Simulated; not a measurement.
# 8 CH3Cl in a periodic box: molecular dynamics, part 3 of 3

Purpose: to see how the packed molecules move, order and perhaps react. The start is relaxed first. Runs: 200 steps of 0.75 fs under a Langevin thermostat at 500 K; 180 steps of 0.5 fs under a Langevin thermostat and barostat at 500 K and 0 GPa. The molecules were packed at random to 1.012 g/cm³.

DFT PBE, plane waves, PAW, scalar-relativistic, no spin polarisation. The steps go on from the part before.

## Step 11: Positions and forces

Positions (Å) and forces (eV/Å):

```xyz
40
Lattice="8.668 0.000 0.000 0.000 8.679 0.000 0.000 0.000 8.926" Properties=species:S:1:pos:R:3:forces:R:3 pbc="T T T" time_fs=45.0 T=444 dE=0.1827
C     1.483    3.333    6.301   -1.775   -0.880   -1.146
Cl    2.841    3.652    7.360    0.539    0.225    0.440
H     1.813    2.549    5.519   -0.704    0.942    1.295
H     0.583    2.937    6.964    1.663    0.672   -1.434
H     1.185    4.265    5.708    0.356   -0.995    0.959
C     7.419    0.266    4.262    0.824    0.124    2.714
Cl    9.203    0.062    4.705   -0.568    0.037    0.068
H     6.897    0.785    5.119    0.576   -0.299   -0.866
H     7.471    0.837    3.388   -0.375    0.696   -1.499
H     7.050   -0.734    4.194   -0.417   -0.652   -0.502
C     8.548    3.489    1.701   -0.080    1.139   -0.535
Cl    8.535    4.399    3.248   -0.011    0.471    0.172
H     9.631    3.257    1.508   -1.152    0.214   -0.378
H     7.955    2.631    1.941   -0.139   -0.934   -0.221
H     7.946    4.109    0.934    1.347   -0.837    0.851
C     4.700    6.955    8.197    0.870   -1.684   -0.343
Cl    5.867    7.495    6.894   -0.157   -0.011    0.535
H     3.918    7.719    8.283   -0.206   -0.551   -0.192
H     4.497    5.884    7.857   -0.814    1.581    0.393
H     5.204    6.783    9.167    0.145    0.596   -0.331
C     4.128    1.605    3.166   -0.504   -0.928   -2.148
Cl    3.879   -0.241    3.584    0.366    2.331   -0.077
H     3.159    2.138    3.243    0.235   -0.611   -0.127
H     4.831    2.146    3.785    0.515   -0.462    0.532
H     4.491    1.586    2.059   -0.645    0.130    1.853
C     4.340    5.481    3.665    0.437   -2.037    0.318
Cl    3.900    4.771    2.039   -0.081   -0.061    0.471
H     4.901    6.322    3.365    0.191    1.377    0.132
H     3.437    5.611    4.288    0.367    0.255   -0.437
H     5.095    4.835    4.197   -0.857    0.033   -0.527
C     8.396    7.658    9.243   -2.029    2.057   -0.901
Cl    9.807    8.508    9.924   -0.045   -0.111    0.099
H     8.318    7.953    8.131   -0.039   -0.332    1.644
H     8.524    6.604    9.300    0.271   -1.024    0.280
H     7.407    7.977    9.820    1.976   -0.553   -1.141
C     6.585    3.953    6.629    1.075    0.105    1.873
Cl    6.393    2.185    7.314    0.253    1.077   -1.044
H     6.975    4.433    7.581   -0.174   -0.131   -1.174
H     7.362    4.121    5.788   -1.523   -0.766    1.045
H     5.554    4.323    6.532    0.287   -0.204   -0.649
40
Lattice="8.668 0.000 0.000 0.000 8.693 0.000 0.000 0.000 9.111" Properties=species:S:1:pos:R:3:forces:R:3 pbc="T T T" time_fs=90.0 T=531 dE=-0.2333
C     1.618    3.266    6.459    0.274   -0.734   -1.902
Cl    2.834    3.737    7.592    1.139    0.279    1.590
H     2.015    2.321    5.952   -0.763    1.105    0.420
H     0.663    3.021    6.976    0.383    0.458   -0.473
H     1.667    4.140    5.741   -1.043   -1.164    0.403
C     7.338    0.140    4.282    0.260    1.150    0.745
Cl    9.134   -0.085    4.771   -1.155    0.045   -0.166
H     6.874    0.932    5.026    0.803   -1.716   -1.421
H     7.376    0.502    3.236   -0.022    0.059    0.474
H     6.837   -0.845    4.274    0.244    0.387    0.392
C     8.579    3.540    1.908   -2.089   -0.241   -0.991
Cl    8.319    4.546    3.316    0.363    0.890    0.779
H     9.463    2.952    1.952    1.261   -0.099    0.039
H     7.754    2.811    2.044    0.219    0.201   -0.833
H     8.464    4.153    0.962    0.232   -0.738    0.972
C     4.786    6.992    8.576   -1.119    0.222    1.954
Cl    5.649    7.346    7.093    0.326   -0.007   -0.520
H     3.945    7.769    8.732    1.022   -1.302   -0.352
H     4.408    5.929    8.599    0.111    1.075   -0.304
H     5.469    7.087    9.465   -0.368    0.028   -0.806
C     4.009    1.790    3.299    1.272   -0.973   -1.665
Cl    4.050   -0.073    3.368    0.007    0.906    0.139
H     2.970    2.006    3.470   -0.445    0.432    0.135
H     4.699    2.162    4.099   -0.503   -0.170   -0.801
H     4.312    2.006    2.190   -0.389   -0.008    2.215
C     4.007    5.469    3.813    1.232   -0.075    0.013
Cl    3.892    4.842    2.092   -0.081    0.288    0.646
H     4.595    6.450    3.738   -1.014   -1.446    0.410
H     3.002    5.521    4.245   -0.025    0.512   -0.331
H     4.559    4.719    4.444   -0.125    0.519   -0.706
C     8.390    7.742    9.445   -1.445    0.607    0.266
Cl    9.687    8.513   10.303    1.450    0.606    0.397
H     7.960    8.505    8.743   -0.230   -0.656    0.808
H     8.744    6.941    8.828    0.394   -0.763   -0.232
H     7.757    7.378   10.305   -0.101    0.207   -1.355
C     6.605    3.831    6.810   -0.313   -1.875    0.232
Cl    6.309    2.026    7.350    0.210    0.927    0.240
H     7.179    4.388    7.566   -0.259   -0.238   -0.149
H     7.159    3.575    5.907    0.038    0.859   -0.201
H     5.571    4.150    6.656    0.246    0.444   -0.061
```

On run 2: Against a set 500 K the second half averages 529 K with a spread of 75 K (in equilibrium 40 atoms would scatter by about 65 K, over a far longer run). The conserved energy strays from its start by at most 0.34 meV/atom, 0.5 % of the mean kinetic energy, so a step of 0.5 fs is short enough over this time. Over the second half H atoms stand 0.6 Å (root mean square) from where they began, and the farthest move is 1.1 Å. The volume changes by +3.6 % from first to last step, and is still moving at the end, so it is no equilibrium value.

## Step 12: Outcome

The summary covers parts 1 to 3. Changes of volume or cell count from the first structure of part 1.

```
                                     quantity                                    value
                      relaxation of the start                  5 moves, 1.385 eV lower
                                run 1: length                     200 steps of 0.75 fs
      run 1: temperature, first and last step                            488 and 404 K
              run 1: temperature, second half            mean 460 K, from 340 to 570 K
         run 1: potential energy, second half  +43 meV/atom from this run's first step
 run 1: mean square displacement, second half              H 1.1, C 0.258, Cl 0.211 Å²
                                run 2: length                      180 steps of 0.5 fs
      run 2: temperature, first and last step                            488 and 531 K
              run 2: temperature, second half            mean 529 K, from 380 to 706 K
         run 2: potential energy, second half   -0 meV/atom from this run's first step
run 2: largest change of the conserved energy                            0.34 meV/atom
           run 2: volume, first and last step                  16.56 and 17.16 Å³/atom
 run 2: mean square displacement, second half            H 0.351, C 0.076, Cl 0.055 Å²
```

What this shows: Mean temperatures of the second halves: 460 K, 529 K. In the last run: the volume changes by +3.6 % from first to last step, and is still moving at the end, so it is no equilibrium value. A run of 90 fs with 40 atoms shows the motion but fixes no equilibrium value. The nuclei move classically, without zero-point motion, which matters most for hydrogen. The settings are cheap ones for dynamics (low accuracy level or one k-point).

Wall times with 40 atoms in the input: PBE relaxation, 42 s; PBE dynamics run (2 runs), 13 to 14 min each. They ran on one thread of Intel Xeon Platinum 8259CL (Skylake/Cascade Lake). Launch command: `dft run input.yaml --threads 1 --pin off --max-ram 3072MiB --backend cpu --events-out ev --progress --plain --runs-dir out`. Each time covers all that its run computed. The hosts were shared, and the program was a development build.
